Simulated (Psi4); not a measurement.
**B3LYP/def2-TZVP run of GeNH3 (SMILES [NH2][GeH])**

What is the vertical singlet–triplet gap of GeNH3 at B3LYP/def2-TZVP? 

The results are computed with Psi4 1.11.

### 1 The system as given

GeNH3: 5 atoms, total charge 0, spin state singlet. As SMILES, `[NH2][GeH]`. The coordinates come from a PBE0-D4/def2-TZVP relaxation. This is one conformer, not always the lowest.

Bond lengths: N1–Ge2 1.816 Å, N1–H3 1.008 Å, N1–H4 1.007 Å, Ge2–H5 1.602 Å. Angles: N1–Ge2–H5 92.6°, Ge2–N1–H3 121.9°, Ge2–N1–H4 125.6°, H3–N1–H4 112.5°.

### 2 A single-point energy at B3LYP/def2-TZVP

The input, input.dat:

```
memory 1600 MB

molecule {
  N
  Ge 1 r2
  H 1 r3 2 a3
  H 1 r4 3 a4 2 d4
  H 2 r5 1 a5 4 d5

  r2 = 1.81556
  r3 = 1.0075
  a3 = 121.87779
  r4 = 1.00715
  a4 = 112.4737
  d4 = -179.99527
  r5 = 1.601587
  a5 = 92.63576
  d5 = -0.0344
  symmetry c1
  no_reorient
  no_com
}

set {
  basis def2-TZVP
  puream true
  e_convergence 1e-09
  d_convergence 1e-08
  scf_type pk
  dft_radial_points 99
  dft_spherical_points 590
}

result, w = energy("b3lyp", return_wfn=True)
oeprop(w, "MULLIKEN_CHARGES", "DIPOLE", "QUADRUPOLE", title="B3LYP")
print_variables()
```

Run with:

```bash
$ psi4 -n 1 input.dat output.dat
```

output.dat:

```text
[...]
  Running in c1 symmetry.
[...]
  Nuclear repulsion =   98.834781575710707
[...]
  Multiplicity = 1
[...]
  Nalpha       = 21
  Nbeta        = 21
[...]
    Number of basis functions: 97
[...]
   @RKS iter   1: -2132.02808161003259   -1.98830e+00   3.16971e-02 DIIS/ADIIS
[...]
   @RKS iter  12: -2133.62730461817819   -1.81899e-12   1.33195e-09 DIIS
[...]
    Orbital Energies [Eh]
    ---------------------
    Doubly Occupied:
       1A   -398.722424     2A    -49.763342     3A    -44.286006
       4A    -44.283549     5A    -44.282393     6A    -14.314396
       7A     -6.197061     8A     -4.373782     9A     -4.366937
      10A     -4.362759    11A     -1.196330    12A     -1.193489
      13A     -1.189888    14A     -1.188202    15A     -1.184182
      16A     -0.848769    17A     -0.519894    18A     -0.499465
      19A     -0.350244    20A     -0.287251    21A     -0.234655
[...]
  @RKS Final Energy: -2133.62730461817819
   => Energetics <=
    Nuclear Repulsion Energy =             98.8347815757107071
    One-Electron Energy =               -3168.2771281420064042
    Two-Electron Energy =                1005.9248984954898560
    DFT Exchange-Correlation Energy =     -70.1098565473720896
    Empirical Dispersion Energy =           0.0000000000000000
    VV10 Nonlocal Energy =                  0.0000000000000000
    Total Energy =                      -2133.6273046181781865
[...]
 Multipole Moments:
 ------------------------------------------------------------------------------------
     Multipole            Electronic (a.u.)      Nuclear  (a.u.)        Total (a.u.)
 ------------------------------------------------------------------------------------
 L = 1.  Multiply by 2.5417464519 to convert [e a0] to [Debye]
 Dipole X            :          0.0009043           -0.0007410            0.0001633
 Dipole Y            :          1.6737243           -1.5787282            0.0949962
 Dipole Z            :          5.9657850           -6.5540879           -0.5883030
 Magnitude           :                                                    0.5959234
 L = 2.  Multiply by 1.3450342976 to convert [e a0^2] to [Debye ang]
 Quadrupole XX       :        -18.2023831            0.0000023          -18.2023807
 Quadrupole XY       :         -0.0058503            0.0043358           -0.0015146
[...]
  Mulliken Charges: (a.u.)
   Center  Symbol    Alpha    Beta     Spin     Total
       1     N     3.78840  3.78840  0.00000 -0.57681
       2    GE    15.89876 15.89876  0.00000  0.20248
       3     H     0.38713  0.38713  0.00000  0.22575
       4     H     0.38061  0.38061  0.00000  0.23878
       5     H     0.54510  0.54510  0.00000 -0.09020
   Total alpha = 21.00000, Total beta = 21.00000, Total charge = -0.00000
  Variable Map:
  ----------------------------------------------------------------------------
  "CURRENT ENERGY"              =>   -2133.627304618178
[...]
```

Run time: 10 s. Hardware: 1 thread of Intel Xeon 6975P-C (Granite Rapids), shared host; peak memory 0.76 GiB.

### 3 The triplet: energy and forces at UB3LYP/def2-TZVP

The input, geh3n.json:

```json
{
 "schema_name": "qcschema_input",
 "schema_version": 1,
 "molecule": {
  "schema_name": "qcschema_molecule",
  "schema_version": 2,
  "symbols": ["N", "Ge", "H", "H", "H"],
  "geometry": [-0.15892597, -1.13799307, 0.18405932, 1.86856119, 1.61269227, 0.49095085, 0.34128454, -2.83836864, 0.87928957, -1.86138023, -1.17181917, -0.66612846, -0.09505322, 3.39621579, -0.96621697],
  "molecular_charge": 0,
  "molecular_multiplicity": 3,
  "fix_symmetry": "c1"
 },
 "driver": "gradient",
 "model": {
  "method": "b3lyp",
  "basis": "def2-TZVP"
 },
 "keywords": {
  "reference": "uks",
  "puream": true,
  "e_convergence": 1e-09,
  "d_convergence": 1e-08,
  "scf_type": "pk",
  "dft_radial_points": 99,
  "dft_spherical_points": 590,
  "maxiter": 200,
  "scf_properties": ["QUADRUPOLE", "MULLIKEN_CHARGES", "MAYER_INDICES"]
 }
}
```

Run with:

```bash
$ psi4 --qcschema geh3n.json -n 1 --memory 1600MB
```

stdout, cut to the lines that bear on the results:

```text
[...]
  Running in c1 symmetry.
[...]
  Nuclear repulsion =   98.834761047303033
[...]
  Multiplicity = 3
[...]
  Nalpha       = 22
  Nbeta        = 20
[...]
    Number of basis functions: 97
[...]
   @UKS iter   1: -2131.85100607513823   -1.81122e+00   3.19638e-02 ADIIS/DIIS
[...]
   @UKS iter  14: -2133.52691109914849   -2.72848e-12   4.71172e-09 DIIS
[...]
   @S^2 Observed:                2.004048398E+00
[...]
  @UKS Final Energy: -2133.52691109914849
   => Energetics <=
    Nuclear Repulsion Energy =             98.8347610473030329
    One-Electron Energy =               -3167.7135823177286511
    Two-Electron Energy =                1005.4513566997675298
    DFT Exchange-Correlation Energy =     -70.0994465284902759
    Empirical Dispersion Energy =           0.0000000000000000
    VV10 Nonlocal Energy =                  0.0000000000000000
    Total Energy =                      -2133.5269110991484922
[...]
 Multipole Moments:
 ------------------------------------------------------------------------------------
     Multipole            Electronic (a.u.)      Nuclear  (a.u.)        Total (a.u.)
 ------------------------------------------------------------------------------------
 L = 1.  Multiply by 2.5417464519 to convert [e a0] to [Debye]
 Dipole X            :          4.8282461           -4.9414476           -0.1132015
 Dipole Y            :          4.0172116           -4.3815885           -0.3643769
 Dipole Z            :          1.3913350           -1.3536059            0.0377292
 Magnitude           :                                                    0.3834170
 L = 2.  Multiply by 1.3450342976 to convert [e a0^2] to [Debye ang]
 Quadrupole XX       :        -55.6113720           38.5398179          -17.0715541
 Quadrupole XY       :        -39.8968375           40.6397607            0.7429232
[...]
  Mulliken Charges: (a.u.)
   Center  Symbol    Alpha    Beta     Spin     Total
[...]
  -Total Gradient:
     Atom            X                  Y                   Z
    ------   -----------------  -----------------  -----------------
       1       -0.005319419369     0.030952000497    -0.010732247432
       2        0.019677379211    -0.016231157818     0.014152629909
       3        0.002849038716     0.000807693130     0.001231946857
       4       -0.001250880825    -0.005929609904     0.000892677150
       5       -0.015955922805    -0.009598150725    -0.005545109480
[...]
```

The result, in JSON:

```text
{
 "driver": "gradient",
 "model": {
  "method": "b3lyp",
  "basis": "def2-TZVP"
 },
 "success": true,
 "return_result": [-0.005319419369435224, 0.030952000497410634, -0.010732247432270796, 0.019677379210672252, -0.016231157817664293, 0.014152629909424466, 0.0028490387155739733, 0.000807693130338627, 0.001231946856729657, -0.001250880824945566, -0.005929609904020673, 0.0008926771498718594, -0.015955922805118025, -0.009598150724677817, -0.005545109480011461],
 "properties": {
  "calcinfo_nbasis": 97,
  "calcinfo_nmo": 97,
  "calcinfo_nalpha": 22,
  "calcinfo_nbeta": 20,
  "calcinfo_natom": 5,
  "nuclear_repulsion_energy": 98.83476104730303,
  "return_energy": -2133.5269110991485,
  "return_gradient": [-0.005319419369435224, 0.030952000497410634, -0.010732247432270796, 0.019677379210672252, -0.016231157817664293, 0.014152629909424466, 0.0028490387155739733, 0.000807693130338627, 0.001231946856729657, -0.001250880824945566, -0.005929609904020673, 0.0008926771498718594, -0.015955922805118025, -0.009598150724677817, -0.005545109480011461],
  "scf_one_electron_energy": -3167.7135823177287,
  "scf_two_electron_energy": 1005.4513566997675,
  "scf_xc_energy": -70.09944652849028,
  "scf_dipole_moment": [-0.11320146383135121, -0.36437688316605854, 0.037729182411568196],
  "scf_total_energy": -2133.5269110991485,
  "scf_total_gradient": [-0.005319419369435224, 0.030952000497410634, -0.010732247432270796, 0.019677379210672252, -0.016231157817664293, 0.014152629909424466, 0.0028490387155739733, 0.000807693130338627, 0.001231946856729657, -0.001250880824945566, -0.005929609904020673, 0.0008926771498718594, -0.015955922805118025, -0.009598150724677817, -0.005545109480011461],
  "scf_iterations": 14
 }
}
```

It took 23 s on 1 thread of Intel Xeon 6975P-C (Granite Rapids), shared host; peak memory 0.76 GiB.

### 4 Outcome

Level: B3LYP/def2-TZVP.

| quantity | value |
| --- | --- |
| singlet: total energy | -2133.62730 Eh |
| singlet: dipole moment | 1.51 D |
| singlet: HOMO energy | -6.39 eV |
| singlet: LUMO energy | -1.84 eV |
| singlet: HOMO–LUMO gap | 4.54 eV |
| triplet: total energy | -2133.52691 Eh |
| triplet: dipole moment | 0.97 D |
| triplet: HOMO energy (highest over α and β) | -3.83 eV |
| triplet: ⟨S²⟩ | 2.004 |
| triplet: largest force on an atom | 1.707 eV/Å |
| vertical energy of the triplet above the singlet | 2.732 eV |

What this shows: At this shape the triplet lies 2.73 eV (63 kcal/mol) above the singlet. Mulliken charges (triplet) run from -0.60 on N1 to +0.24 on H4.
